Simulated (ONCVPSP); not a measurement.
**An ONCV potential for Pa, from input to tests**

Task: generate the file, and judge it by its errors in other configurations, its logarithmic derivatives, its ghosts and its cutoff.

Program: ONCVPSP 4.0.1.1 (patched build). Reference atom: PBE, scalar-relativistic, spherical and spin-unpolarised. All values are calculated.

### Step 1. Settings

Typed settings, in words:

- element: protactinium (Pa, Z = 91)
- type: optimised norm-conserving Vanderbilt (ONCV)
- frozen core: [Xe] 4f14 5d10
- valence charge: 13
- reference configuration: 5f2 6s2 6p6 6d1 7s2
- partial waves: 6s+7s: rc 2.65 bohr, ncon 3, nbas 8, qcut 5.3 1/bohr, 2 projectors; 6p: rc 2.40 bohr, ncon 4, nbas 7, qcut 4.9 1/bohr, 2 projectors, debl 1.5 Ha; 6d: rc 3.55 bohr, ncon 3, nbas 8, qcut 3.5 1/bohr, 2 projectors, debl 0.9 Ha; 5f: rc 1.70 bohr, ncon 3, nbas 7, qcut 10.8 1/bohr, 2 projectors, debl 1.2 Ha
- local potential: polynomial inside 1.10 bohr (lpopt 5, dvloc0 0 Ha)
- core correction: not asked for

The outer shells as boxes (Hund's rule for the drawing; the calculation is spin-unpolarised):

```
[Xe] core
4f [↑↓][↑↓][↑↓][↑↓][↑↓][↑↓][↑↓]
5d [↑↓][↑↓][↑↓][↑↓][↑↓]
5f [↑ ][↑ ][  ][  ][  ][  ][  ]
6s [↑↓]
6p [↑↓][↑↓][↑↓]
6d [↑ ][  ][  ][  ][  ]
7s [↑↓]
```

An earlier all-electron run gives the scale for the radii.

All-electron outer shells of the reference configuration (PBE, scalar-relativistic, ld1.x):

```tsv
shell	level (eV)	outermost node (bohr)	outermost maximum (bohr)
5d	-93.11	0.43	0.82
6s	-45.67	0.80	1.39
6p	-22.40	0.91	1.65
7s	-4.16	1.79	3.54
6d	-2.37	1.10	2.46
5f	-2.35	0.45	1.11
7p	-1.16	2.27	5.02
```

### Step 2. Generating the potential

Pa.dat

```
# ATOM AND REFERENCE CONFIGURATION
# atsym  z   nc   nv     iexc    psfile
  Pa 91.00   13    5        4      upf
#
#   n    l    f
    1    0    2.00
    2    0    2.00
    2    1    6.00
    3    0    2.00
    3    1    6.00
    3    2   10.00
    4    0    2.00
    4    1    6.00
    4    2   10.00
    4    3   14.00
    5    0    2.00
    5    1    6.00
    5    2   10.00
    5    3    2.00
    6    0    2.00
    6    1    6.00
    6    2    1.00
    7    0    2.00
#
# PSEUDOPOTENTIAL AND OPTIMIZATION
# lmax
    3
#
#   l,   rc,      ep,       ncon, nbas, qcut
    0    2.65    0.00    3    8    5.30
    1    2.40    0.00    4    7    4.90
    2    3.55    0.00    3    8    3.50
    3    1.70    0.00    3    7   10.80
#
# LOCAL POTENTIAL
# lloc, lpopt,  rc(5),   dvloc0
    4    5    1.10    0.00
#
# VANDERBILT-KLEINMAN-BYLANDER PROJECTORs
# l, nproj, debl
    0    2    1.10
    1    2    1.50
    2    2    0.90
    3    2    1.20
#
# MODEL CORE CHARGE
# icmod, fcfact, rcfact
    0    0.00    0.00
#
# LOG DERIVATIVE ANALYSIS
# epsh1, epsh2, depsh
   -3.00    5.00    0.02
#
# OUTPUT GRID
# rlmax, drl
    6.00    0.01
#
# TEST CONFIGURATIONS
# ncnf
    4
# nvcnf
#   n    l    f
    5
    5    3    2.00
    6    0    2.00
    6    1    6.00
    6    2    1.00
    7    0    1.00
#
    5
    5    3    2.00
    6    0    2.00
    6    1    6.00
    6    2    1.00
    7    0    0.00
#
    5
    5    3    2.00
    6    0    2.00
    6    1    6.00
    6    2    0.00
    7    0    0.00
#
    5
    5    3    3.00
    6    0    2.00
    6    1    6.00
    6    2    1.00
    7    0    0.00
#
```

Command:

```bash
$ oncvpsp.x < Pa.dat > Pa.out
```

Output in Pa.out (without the consistency checks and plot data):

```text
ONCVPSP  (Optimized Norm-Conservinng Vanderbilt PSeudopotential)
scalar-relativistic version 4.0.1.1, modified

#   n    l    f        energy (Ha)
    1    0    2.00    -4.1546853E+03
    2    0    2.00    -7.7355449E+02
    2    1    6.00    -6.4460780E+02
    3    0    2.00    -1.9454689E+02
    3    1    6.00    -1.5866948E+02
    3    2   10.00    -1.2712722E+02
    4    0    2.00    -4.9199858E+01
    4    1    6.00    -3.7481585E+01
    4    2   10.00    -2.5541853E+01
    4    3   14.00    -1.2821081E+01
    5    0    2.00    -1.0828283E+01
    5    1    6.00    -7.2366864E+00
    5    2   10.00    -3.4216889E+00
    5    3    2.00    -8.6325789E-02
    6    0    2.00    -1.6784962E+00
    6    1    6.00    -8.2314797E-01
    6    2    1.00    -8.6940011E-02
    7    0    2.00    -1.5294154E-01

Reference configufation results
  iterations    26
  all-electron total energy (Ha)   -2.72059121D+04

Begin loop to  construct optimized pseudo wave functions
and semi-local pseudopoentials for all angular momenta

Calculating optimized projector #   1

 for l=   0

    Fraction of norm inside rc  0.978700
    Optimizing pswf for qcut=   5.30 a_B^-1,  ecut=  14.03 Ha
    Residual kinetic energy error=  8.38D-08 Ha

    Energy error per electron        Cutoff
         Ha          eV             Ha
         0.01000     0.27211        5.76
         0.00100     0.02721        8.23
         0.00010     0.00272       10.17
         0.00001     0.00027       11.45

Calculating optimized projector #   2

 for l=   0

    Fraction of norm inside rc  0.116103
    Optimizing pswf for qcut=   5.30 a_B^-1,  ecut=  14.03 Ha
    Residual kinetic energy error=  1.07D-07 Ha

    Energy error per electron        Cutoff
         Ha          eV             Ha
         0.01000     0.27211        4.27
         0.00100     0.02721        7.83
         0.00010     0.00272       10.00
         0.00001     0.00027       11.50

   Wellstate for l =  1  n =  8
     eigenvalue =   0.6769
     asymptotic potential =   1.1769
     half-point radius =  6.2805

Calculating optimized projector #   1

 for l=   1

    Fraction of norm inside rc  0.825132
    Optimizing pswf for qcut=   4.89 a_B^-1,  ecut=  11.97 Ha
    Residual kinetic energy error=  3.74D-05 Ha

    Energy error per electron        Cutoff
         Ha          eV             Ha
         0.01000     0.27211        4.41
         0.00100     0.02721        8.87
         0.00010     0.00272       11.23
         0.00001     0.00027       22.09

Calculating optimized projector #   2

 for l=   1

    Fraction of norm inside rc  0.081914
    Optimizing pswf for qcut=   4.89 a_B^-1,  ecut=  11.97 Ha
    Residual kinetic energy error=  8.38D-05 Ha

    Energy error per electron        Cutoff
         Ha          eV             Ha
         0.01000     0.27211        3.78
         0.00100     0.02721        9.14
         0.00010     0.00272       11.84
         0.00001     0.00027       26.04

   Wellstate for l =  2  n =  8
     eigenvalue =   0.8131
     asymptotic potential =   1.3131
     half-point radius =  7.0606

Calculating optimized projector #   1

 for l=   2

    Fraction of norm inside rc  0.639420
    Optimizing pswf for qcut=   3.51 a_B^-1,  ecut=   6.14 Ha
    Residual kinetic energy error=  3.02D-06 Ha

    Energy error per electron        Cutoff
         Ha          eV             Ha
         0.01000     0.27211        3.02
         0.00100     0.02721        4.11
         0.00010     0.00272        4.99
         0.00001     0.00027        5.73

Calculating optimized projector #   2

 for l=   2

    Fraction of norm inside rc  0.200632
    Optimizing pswf for qcut=   3.51 a_B^-1,  ecut=   6.14 Ha
    Residual kinetic energy error=  2.23D-05 Ha

    Energy error per electron        Cutoff
         Ha          eV             Ha
         0.01000     0.27211        3.56
         0.00100     0.02721        4.76
         0.00010     0.00272        5.58
         0.00001     0.00027        7.24

   Wellstate for l =  3  n =  6
     eigenvalue =   1.1137
     asymptotic potential =   1.6137
     half-point radius =  3.3770

Calculating optimized projector #   1

 for l=   3

    Fraction of norm inside rc  0.650102
    Optimizing pswf for qcut=  10.80 a_B^-1,  ecut=  58.34 Ha
    Residual kinetic energy error=  1.70D-07 Ha

    Energy error per electron        Cutoff
         Ha          eV             Ha
         0.01000     0.27211       32.89
         0.00100     0.02721       40.13
         0.00010     0.00272       45.80
         0.00001     0.00027       50.67

Calculating optimized projector #   2

 for l=   3

    Fraction of norm inside rc  0.160091
    Optimizing pswf for qcut=  10.80 a_B^-1,  ecut=  58.34 Ha
    Residual kinetic energy error=  1.06D-07 Ha

    Energy error per electron        Cutoff
         Ha          eV             Ha
         0.01000     0.27211       32.39
         0.00100     0.02721       40.21
         0.00010     0.00272       46.22
         0.00001     0.00027       51.20

Construct Vanderbilt / Kleinmman-Bylander projectors

B matrix Hermiticity error, ll=   0
   1   2    1.4041E-04

  Orthonormal projector coefficients  1.4084E+01  9.4179E-01

B matrix Hermiticity error, ll=   1
   1   2   -1.2922E-04

  Orthonormal projector coefficients  1.0699E+01  9.0720E-01

B matrix Hermiticity error, ll=   2
   1   2   -4.1743E-05

  Orthonormal projector coefficients  6.9343E+00  6.2555E-01

B matrix Hermiticity error, ll=   3
   1   2    2.1664E-04

  Orthonormal projector coefficients  5.8376E+01 -1.4655E+00

Pseudoatom total energy  -43.178655

Diagnostic tests using Vanderbilt-Kleinman-Bylander pseudopotentials
  1 or more projectors used as specified by nproj input data

   l    rcore       rmatch      e in        delta e   norm test  slope test

   0   2.6565037   2.7371609  -1.6784962   0.0000014   1.0001470   1.0001370
   0   2.6565037   2.7371609  -0.1529415   0.0000019   1.0000269   1.0000065

   1   2.4140304   2.4873256  -0.8231480  -0.0000010   1.0000981   1.0001047
   1   2.4140304   2.4873256   0.6768520   0.0000112   1.0002143   1.0002143

   2   3.5613240   3.6694535  -0.0869400  -0.0000048   1.0000168   0.9999674
   2   3.5613240   3.6694535   0.8130600   0.0000033   1.0001219   1.0001219

   3   1.7063175   1.7581250  -0.0863258   0.0000006   1.0001483   1.0001164
   3   1.7063175   1.7581250   1.1136742  -0.0000004   1.0002830   1.0002830

 Testing for bound ghosts
   n   l    E NL Schr. Eq   E Basis Diag.   E Cutoff

       0                       -9.687942     37.63  WARNING - GHOST(-)
   1   0       -1.678495       -1.678488     37.63
   2   0       -0.152940       -0.144610     37.63

       1                       -3.167791     38.33  WARNING - GHOST(-)
   2   1       -0.823149       -0.823137     38.33

   3   2       -0.086945       -0.086511     27.15

   4   3       -0.086325       -0.082089    101.65

 Testing for highly-localized positive-energy ghosts
       l    <radius>/rc     E Basis Diag.   E Cutoff

       2        0.199394        1.673655     27.15  WARNING - GHOST(+)

       3        0.413231       80.217142    101.65  WARNING - GHOST(+)

Test configuration 0

   n   l     f        eae           eps        diff
   1   0  2.0000-4154.68530992
   2   0  2.0000 -773.55449101
   2   1  6.0000 -644.60780147
   3   0  2.0000 -194.54688727
   3   1  6.0000 -158.66947650
   3   2 10.0000 -127.12722405
   4   0  2.0000  -49.19985823
   4   1  6.0000  -37.48158467
   4   2 10.0000  -25.54185322
   4   3 14.0000  -12.82108057
   5   0  2.0000  -10.82828321
   5   1  6.0000   -7.23668636
   5   2 10.0000   -3.42168886
   5   3  2.0000   -0.08632579   -0.08632516    6.27D-07
   6   0  2.0000   -1.67849623   -1.67849481    1.42D-06
   6   1  6.0000   -0.82314797   -0.82314896   -9.84D-07
   6   2  1.0000   -0.08694001   -0.08694483   -4.82D-06
   7   0  2.0000   -0.15294154   -0.15293964    1.91D-06

    Total energies and differences
      AE_ref= -2.72059121D+04  AE_tst= -2.72059121D+04  dif=  0.00D+00
      PS_ref= -4.31786548D+01  PS_tst= -4.31786548D+01  dif= -2.13D-14
      PSP excitation error=  2.13D-14

Test configuration 1

   n   l     f        eae           eps        diff
   1   0  2.0000-4154.90484182
   2   0  2.0000 -773.77307623
   2   1  6.0000 -644.82640850
   3   0  2.0000 -194.76509858
   3   1  6.0000 -158.88768961
   3   2 10.0000 -127.34542134
   4   0  2.0000  -49.41815197
   4   1  6.0000  -37.69987797
   4   2 10.0000  -25.76012630
   4   3 14.0000  -13.03931303
   5   0  2.0000  -11.04646966
   5   1  6.0000   -7.45489924
   5   2 10.0000   -3.63992666
   5   3  2.0000   -0.30351934   -0.30407607   -5.57D-04
   6   0  2.0000   -1.89764800   -1.89800236   -3.54D-04
   6   1  6.0000   -1.04214808   -1.04214769    3.91D-07
   6   2  1.0000   -0.28714305   -0.28701838    1.25D-04
   7   0  1.0000   -0.33524932   -0.33527744   -2.81D-05

    Total energies and differences
      AE_ref= -2.72059121D+04  AE_tst= -2.72056700D+04  dif=  2.42D-01
      PS_ref= -4.31786548D+01  PS_tst= -4.29363812D+01  dif=  2.42D-01
      PSP excitation error= -1.45D-04

Test configuration 2

   n   l     f        eae           eps        diff
   1   0  2.0000-4155.16060262
   2   0  2.0000 -774.02761036
   2   1  6.0000 -645.08096444
   3   0  2.0000 -195.01908054
   3   1  6.0000 -159.14167013
   3   2 10.0000 -127.59939485
   4   0  2.0000  -49.67216155
   4   1  6.0000  -37.95387320
   4   2 10.0000  -26.01408743
   4   3 14.0000  -13.29321723
   5   0  2.0000  -11.30010344
   5   1  6.0000   -7.70848227
   5   2 10.0000   -3.89339336
   5   3  2.0000   -0.55399868   -0.55538731   -1.39D-03
   6   0  2.0000   -2.15114601   -2.15206400   -9.18D-04
   6   1  6.0000   -1.29344653   -1.29349090   -4.44D-05
   6   2  1.0000   -0.51443198   -0.51404493    3.87D-04

    Total energies and differences
      AE_ref= -2.72059121D+04  AE_tst= -2.72052355D+04  dif=  6.77D-01
      PS_ref= -4.31786548D+01  PS_tst= -4.25015608D+01  dif=  6.77D-01
      PSP excitation error= -4.05D-04

Test configuration 3

psatom: WARNING lschvkbb convergence error n,l,iter=   4   3   3
ea(ii),et,emin,emax -8.632516E-02 -9.495768E-02 -9.495768E-02 -9.495768E-02
run_config: WARNING for fully non-local PS atom, stg. 1
 WARNING no output for configuration 4

Test configuration 4

psatom: WARNING lschvkbb convergence error n,l,iter=   4   3  52
ea(ii),et,emin,emax -1.729424E-01 -1.902367E-01 -1.902367E-01 -1.902367E-01
run_config: WARNING for fully non-local PS atom, stg. 1
 WARNING no output for configuration 5
```

Run time: 7.8 s. Hardware: 1 thread of Neoverse-N1, shared host.

All-electron and pseudo partial waves u(r) = r·R(r), from the program's wave files:

| r (bohr) | 5f AE | 5f PS | 6d AE | 6d PS |
| --- | --- | --- | --- | --- |
| 0.178 | -0.3421 | 0.0064 | 0.0493 | 0.0012 |
| 0.355 | -0.2432 | 0.0820 | 0.1034 | 0.0093 |
| 0.533 | 0.2215 | 0.2941 | -0.1618 | 0.0299 |
| 0.710 | 0.5827 | 0.5778 | -0.2631 | 0.0656 |
| 0.888 | 0.7709 | 0.7929 | -0.1889 | 0.1175 |
| 1.065 | 0.8314 | 0.8663 | -0.0354 | 0.1827 |
| 1.243 | 0.8199 | 0.8389 | 0.1310 | 0.2575 |
| 1.420 | 0.7726 | 0.7767 | 0.2766 | 0.3348 |
| 1.598 | 0.7091 | 0.7091 | 0.3925 | 0.4093 |
| 1.775 | 0.6410 | 0.6409 | 0.4766 | 0.4745 |
| 1.953 | 0.5737 | 0.5736 | 0.5336 | 0.5268 |
| 2.130 | 0.5110 | 0.5109 | 0.5679 | 0.5637 |
| 2.308 | 0.4536 | 0.4535 | 0.5851 | 0.5853 |
| 2.485 | 0.4026 | 0.4026 | 0.5894 | 0.5930 |
| 2.662 | 0.3576 | 0.3575 | 0.5843 | 0.5894 |
| 2.840 | 0.3178 | 0.3177 | 0.5727 | 0.5772 |
| 3.018 | 0.2830 | 0.2830 | 0.5565 | 0.5594 |
| 3.195 | 0.2528 | 0.2527 | 0.5374 | 0.5386 |
| 3.373 | 0.2262 | 0.2261 | 0.5163 | 0.5165 |
| 3.550 | 0.2029 | 0.2029 | 0.4941 | 0.4941 |
| 3.728 | 0.1823 | 0.1823 | 0.4711 | 0.4711 |
| 3.905 | 0.1643 | 0.1642 | 0.4481 | 0.4480 |
| 4.083 | 0.1481 | 0.1481 | 0.4248 | 0.4248 |
| 4.260 | 0.1338 | 0.1338 | 0.4020 | 0.4020 |
| 4.438 | 0.1210 | 0.1210 | 0.3794 | 0.3794 |
| 4.615 | 0.1095 | 0.1095 | 0.3576 | 0.3575 |

### Step 3. Transferability, from the output's test configurations

2 tests gave no usable energy difference (5f2 6s2 6p6 6d0 7s0; 5f3 6s2 6p6 6d1 7s0).

The tests as a table, with energies relative to 5f2 6s2 6p6 6d1 7s2.

```csv
valence configuration,charge,ΔE all-electron (eV),error AE − PS (meV)
5f2 6s2 6p6 6d1 7s1,+1,6.589,-3.9
5f2 6s2 6p6 6d1 7s0,+2,18.414,-11
```

### Step 4. Logarithmic derivatives

Taken from the files of the generation run. The phase is arctan(r·R′/R) of the radial function R, unwrapped, with energies in Ha. A pole is an energy at which the radial function vanishes at the test radius. The pseudo phase is shifted by a multiple of π to meet the all-electron one at the reference energy. Levels narrower than the energy grid can be missing from the poles. The last column is the largest difference on the grid between −0.5 and +0.5 Ha.

```tsv
channel	radius (bohr)	reference (Ha)	poles AE	poles PS	window around the reference with phases within 0.05 rad (Ha)	largest difference near zero (rad)
s	2.69	-0.15	-1.58, 2.17	-1.58, 2.07, 4.32	below 2.8	0.001
p	2.44	-0.82	-0.31, 4.58	-0.31, 4.44	the whole range	0.000
d	3.60	-0.09	0.17, 2.12	0.17, 1.66, 2.13	below 1.7	0.000
f	1.73	-0.09	0.84	0.84	below 3.3	0.000
```

Phases (rad) along the scan:

| E (Ha) | s AE | s PS | p AE | p PS |
| --- | --- | --- | --- | --- |
| -2.98 | 1.347 | 1.346 | 1.319 | 1.320 |
| -2.54 | 1.299 | 1.299 | 1.273 | 1.273 |
| -2.10 | 1.158 | 1.158 | 1.190 | 1.190 |
| -1.66 | -1.430 | -1.430 | 0.980 | 0.980 |
| -1.22 | -1.779 | -1.779 | -0.072 | -0.072 |
| -0.78 | -1.930 | -1.930 | -1.305 | -1.305 |
| -0.34 | -2.222 | -2.222 | -1.560 | -1.560 |
| 0.10 | -3.248 | -3.249 | -1.685 | -1.685 |
| 0.54 | -4.227 | -4.229 | -1.804 | -1.804 |
| 0.98 | -4.496 | -4.499 | -2.000 | -2.000 |
| 1.42 | -4.609 | -4.614 | -2.583 | -2.584 |
| 1.86 | -4.676 | -4.684 | -3.879 | -3.883 |
| 2.30 | -4.726 | -4.744 | -4.351 | -4.354 |
| 2.74 | -4.774 | -4.820 | -4.510 | -4.513 |
| 3.18 | -4.830 | -5.060 | -4.589 | -4.593 |
| 3.62 | -4.919 | -7.535 | -4.640 | -4.644 |
| 4.06 | -5.141 | -7.801 | -4.677 | -4.683 |
| 4.50 | -6.318 | -7.884 | -4.707 | -4.717 |
| 4.94 | -7.438 | -7.959 | -4.736 | -4.752 |

### Step 5. Plane-wave cutoff and ghosts

Read off the output, the cutoffs (Ha) at which the residual kinetic energy of the hardest occupied pseudo-wave falls to 1 and 0.1 mHa per electron: 40 Ha and 46 Ha.

The program's own ghost test: GHOST(-) flagged for s at -263.6 eV, p at -86.2 eV; GHOST(+) flagged for d at 45.5 eV, f at 2182.8 eV.

Cutoff (Ha) at which the first wave of each channel reaches a given error (Ha per electron):

| error | s | p | d | f |
| --- | --- | --- | --- | --- |
| 1.0e-02 | 5.8 | 4.4 | 3.0 | 32.9 |
| 3.2e-03 | 7.1 | 7.5 | 3.6 | 36.8 |
| 1.0e-03 | 8.2 | 8.9 | 4.1 | 40.1 |
| 3.2e-04 | 9.2 | 10.1 | 4.6 | 43.1 |
| 1.0e-04 | 10.2 | 11.2 | 5.0 | 45.8 |
| 3.2e-05 | 10.8 | 12.4 | 5.4 | 48.2 |
| 1.0e-05 | 11.4 | 22.1 | 5.7 | 50.7 |

### Step 6. Results

| quantity | value |
| --- | --- |
| cutoffs for 1 and 0.1 mHa per electron, occupied waves | 40 Ha and 46 Ha |
| bound ghosts | s at -263.62 eV, p at -86.20 eV |
| GHOST(+) flags | d at 46 eV, f at 2183 eV |
| largest test error (AE − PS) | -11 meV, for 5f2 6s2 6p6 6d1 7s0 (2 tests unsolved) |
| largest phase difference near zero energy, channels read | 0.001 rad |

In words: It has a bound ghost (s, p), a state that the atom doesn't have, and that rules the file out. By total energies transferability is good where solved: the largest error is 11 meV on 18.4 eV, for 5f2 6s2 6p6 6d1 7s0. Atomic tests can pass in spite of a ghost, since they solve only for the levels asked. Of the tests 2 gave no usable energy difference, which is a warning in itself. The potential is hard: the looser tolerance needs 40 Ha. At the looser tolerance the 5f wave is the slowest; 6p needs 9 Ha. Near zero energy the phases of the channels with partial waves agree within 0.001 rad. The program also flags highly localised states, GHOST(+) (d, f).
